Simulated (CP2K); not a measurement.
**GeHF3 (SMILES [F][GeH]([F])[F]): levels of theory compared**

Aim: a comparison of 3 runs (PM6, GFN2-xTB, GFN1-xTB) of GeHF3. 

The calculation is run with CP2K 2026.2.

1 further run of the same task is left out (set aside as unsound or not needed).

## 1. The molecule

The species is GeHF3 (5 atoms), meant as a singlet with charge 0. SMILES: `[F][GeH]([F])[F]`. The F1–Ge2 distance was set to 2.561 Å, away from the relaxed value. At this shape a bond of the SMILES string is far longer than usual.

Bond lengths: Ge2–F3 1.707 Å, Ge2–F4 1.707 Å, Ge2–H5 1.516 Å. Angles: F3–Ge2–F4 106.4°, F3–Ge2–H5 112.4°, F4–Ge2–H5 112.4°. A long bond or contact: F1–Ge2 2.561 Å.

## 2. A single-point energy at PM6 (run 1)

qs.inp

```
&global
   project_name qs
   run_type ENERGY
   print_level MEDIUM
&end global

&force_eval
   method Quickstep
   &dft
      &qs
         method PM6
         eps_default 1.0E-10
         &se
            &coulomb
               cutoff [angstrom] 50
               rc_range [angstrom] 0
            &end coulomb
            &exchange
               cutoff [angstrom] 50
               rc_range [angstrom] 0
            &end exchange
         &end se
      &end qs
      ! isolated system
      &poisson
         periodic NONE
         poisson_solver ANALYTIC
      &end poisson
      &scf
         scf_guess ATOMIC
         eps_scf 1.0E-06
         max_scf 100
         &diagonalization
            algorithm STANDARD
         &end diagonalization
         &mixing
            method DIRECT_P_MIXING
            alpha 0.4
         &end mixing
      &end scf
      ! extra output
      &print
         &moments
            periodic F
            reference COM
            max_moment 1
         &end moments
         &mo ON
            energies T
            occupation_numbers T
            ndigits 6
            &each
               qs_scf 0
            &end each
            add_last NUMERIC
         &end mo
         &hirshfeld OFF
         &end hirshfeld
      &end print
   &end dft
   &subsys
      ! box in angstrom
      &cell
         abc 10.3 10.6 11.4
         periodic NONE
      &end cell
      &coord
         F      4.288942     3.993742     7.420092
         Ge     4.807050     5.081858     5.160608
         F      4.038350     6.606258     5.172608
         F      4.003350     4.146558     3.979908
         H      6.296650     5.187858     4.898208
      &end coord
   &end subsys
&end force_eval
```

Started as:

```bash
$ OMP_NUM_THREADS=1 cp2k.psmp qs.inp > qs.out
```

Log:

```text
CP2K| version string:                                       CP2K version 2026.2
[...]
 GLOBAL| Method name                                                        CP2K
[...]
 GLOBAL| Run type                                                         ENERGY
[...]
                             - Atoms:                                          5
[...]
                             - Spherical basis functions:                     17
[...]
 Number of electrons:                                                         26
[...]
     1 P_Mix/Diag. 0.40E+00    0.0     0.88071141       -52.6528775746 -5.27E+01
[...]
    19 DIIS/Diag.  0.19E-06    0.0     0.00000035       -55.3757465188 -3.38E-12
  *** SCF run converged in    19 steps ***
  Core-core repulsion energy [eV]:                           1247.37633197817240
  Core Hamiltonian energy [eV]:                             -2583.31010160742426
  Two-electron integral energy [eV]:                         -341.83385047375697
  Electronic energy [eV]:                                   -2754.22702684430305
  Total energy [eV]:                                        -1506.85069486613042
  Atomic reference energy [eV]:                              1500.99019599454391
  Heat of formation [kcal/mol]:                              -135.14632525462966
[...]
 SE_DIPOLE| Moment [Debye]         -4.40286436      -2.08427547       4.42851102
 SE_DIPOLE| Derivative [a.u.]       0.00000000       0.00000000       0.00000000
 ENERGY| Total FORCE_EVAL ( QS ) energy [hartree]            -55.375746518789072
[...]
```

Run time: 0.3 s. Hardware: 1 thread of Arm Neoverse V1, shared host.

## 3. A single-point energy at GFN2-xTB (run 2)

molecule.xyz

```xyz
5

F     -0.422508    -1.096816     2.236183
Ge     0.095600    -0.008700    -0.023300
F     -0.673100     1.515700    -0.011300
F     -0.708100    -0.944000    -1.204000
H      1.585200     0.097300    -0.285700
```

run.inp

```
&FORCE_EVAL
    METHOD QUICKSTEP
    &DFT
        &QS
            METHOD XTB
            EPS_DEFAULT 1.0E-10
            &XTB
                GFN_TYPE TBLITE
                &TBLITE
                    METHOD GFN2
                &END
                CHECK_ATOMIC_CHARGES F
            &END
        &END
        &POISSON
            PERIODIC NONE
            POISSON_SOLVER ANALYTIC
        &END
        &SCF
            SCF_GUESS ATOMIC
            EPS_SCF 1.0E-06
            MAX_SCF 150
            ADDED_MOS 8
            &DIAGONALIZATION
                ALGORITHM STANDARD
            &END
            &MIXING
                METHOD DIRECT_P_MIXING
                ALPHA 0.4
            &END
            &SMEAR ON
                METHOD FERMI_DIRAC
                ELECTRONIC_TEMPERATURE [K] 300
            &END
        &END
        &PRINT
            &MOMENTS
                PERIODIC F
                REFERENCE COM
                MAX_MOMENT 1
            &END
            &MO ON
                ENERGIES T
                OCCUPATION_NUMBERS T
                NDIGITS 6
                &EACH
                    QS_SCF 0
                &END
                ADD_LAST NUMERIC
            &END
            &HIRSHFELD OFF
            &END
        &END
    &END
    &SUBSYS
        &CELL
            ABC 14.3 14.6 15.4
            PERIODIC NONE
        &END
        &TOPOLOGY
            COORD_FILE_NAME molecule.xyz
            COORD_FILE_FORMAT XYZ
            &CENTER_COORDINATES
            &END
        &END
    &END
&END

&GLOBAL
    PROJECT_NAME run
    RUN_TYPE ENERGY
    PRINT_LEVEL MEDIUM
&END
```

Started as:

```bash
$ OMP_NUM_THREADS=1 cp2k.psmp -i run.inp > run.out 2>&1
```

Log:

```text
CP2K| version string:                                       CP2K version 2026.2
[...]
 GLOBAL| Method name                                                        CP2K
[...]
 GLOBAL| Run type                                                         ENERGY
[...]
                             - Atoms:                                          5
[...]
                             - Spherical basis functions:                     22
[...]
 Number of electrons:                                                         26
[...]
  *** SCF run converged in    39 steps ***
[...]
  Fermi energy:                                                -0.41313607966693
[...]
 TB_DIPOLE| Moment [Debye]          3.41422851       1.31420568      -2.81102617
 TB_DIPOLE| Derivative [a.u.]       0.00000000       0.00000000       0.00000000
[...]
 ENERGY| Total FORCE_EVAL ( QS ) energy [hartree]            -16.686115293068539
[...]
```

Run time: 0.34 s. Hardware: 1 thread of Arm Neoverse V1, shared host.

## 4. The energy at GFN1-xTB (run 3)

run.inp

```
&global
  project_name run
  run_type ENERGY
  print_level MEDIUM
&end global

&force_eval
  method QS
  &dft
    charge 0
    multiplicity 1
    ! Quickstep
    &qs
      method XTB
      eps_default 1.0E-10
      &xtb
        gfn_type 1
        check_atomic_charges F
      &end xtb
    &end qs
    ! cluster boundary conditions
    &poisson
      periodic NONE
      poisson_solver ANALYTIC
    &end poisson
    ! SCF settings
    &scf
      scf_guess ATOMIC
      eps_scf 1.0E-07
      max_scf 50
      &ot ON
        minimizer DIIS
        preconditioner FULL_SINGLE_INVERSE
      &end ot
      &outer_scf
        eps_scf 1.0E-07
        max_scf 5
      &end outer_scf
    &end scf
    ! extra output
    &print
      &moments
        periodic F
        reference COM
        max_moment 1
      &end moments
      &mo_cubes
        nlumo 3
        nhomo -1
        write_cube F
      &end mo_cubes
      &hirshfeld OFF
      &end hirshfeld
    &end print
  &end dft
  &subsys
    ! box in angstrom
    &cell
      abc [angstrom] 14.3 14.6 15.4
      periodic NONE
    &end cell
    &coord
      F     -0.422508    -1.096816     2.236183
      Ge     0.095600    -0.008700    -0.023300
      F     -0.673100     1.515700    -0.011300
      F     -0.708100    -0.944000    -1.204000
      H      1.585200     0.097300    -0.285700
    &end coord
    &topology
      &center_coordinates
      &end center_coordinates
    &end topology
  &end subsys
&end force_eval
```

Started as:

```bash
$ OMP_NUM_THREADS=1 cp2k.psmp -i run.inp > run.out 2>&1
```

Log:

```text
CP2K| version string:                                       CP2K version 2026.2
[...]
 GLOBAL| Method name                                                        CP2K
[...]
 GLOBAL| Run type                                                         ENERGY
[...]
                             - Atoms:                                          5
[...]
                             - Spherical basis functions:                     23
[...]
 Number of electrons:                                                         26
[...]
     1 OT DIIS     0.80E-01    0.0     0.50071179       -16.5257683915 -1.65E+01
[...]
    47 OT DIIS     0.80E-01    0.0     0.00000009       -17.6154058583 -2.95E-13
  *** SCF run converged in    47 steps ***
[...]
 TB_DIPOLE| Moment [Debye]          3.38862096       1.31274072      -2.80727377
 TB_DIPOLE| Derivative [a.u.]       0.00000000       0.00000000       0.00000000
[...]
 ENERGY| Total FORCE_EVAL ( QS ) energy [hartree]            -17.615405858300203
[...]
```

Wall time 0.71 s (1 thread of Arm Neoverse V1, shared host).

## 5. All runs side by side

```csv
run,level,iteration cap,cell,energy (Eh),dipole moment (D),HOMO energy (eV),wall time
1,PM6,100,"(10.3, 10.6, 11.4)",-55.375747,6.58,-10.63,0.3 s
2,GFN2-xTB,150,"(14.3, 14.6, 15.4)",-16.686115,4.61,-12.24,0.34 s
3,GFN1-xTB,50,"(14.3, 14.6, 15.4)",-17.615406,4.59,-12.75,0.71 s
```

## 6. Results

| quantity | value |
| --- | --- |
| run 3: total energy | -17.61541 Eh |
| run 3: dipole moment (from atomic charges alone) | 4.59 D |
| run 3: HOMO energy | -12.75 eV |
| run 3: dispersion energy | -2.28 kJ/mol |

What this shows: The dipole moment (its size) runs from 4.59 D (GFN1-xTB) to 6.58 D (PM6). Some of these are taken from atomic charges alone. Force-field and semi-empirical energies have zeros of their own, so their totals don't compare. All runs together took 1.4 s, the longest 0.71 s.
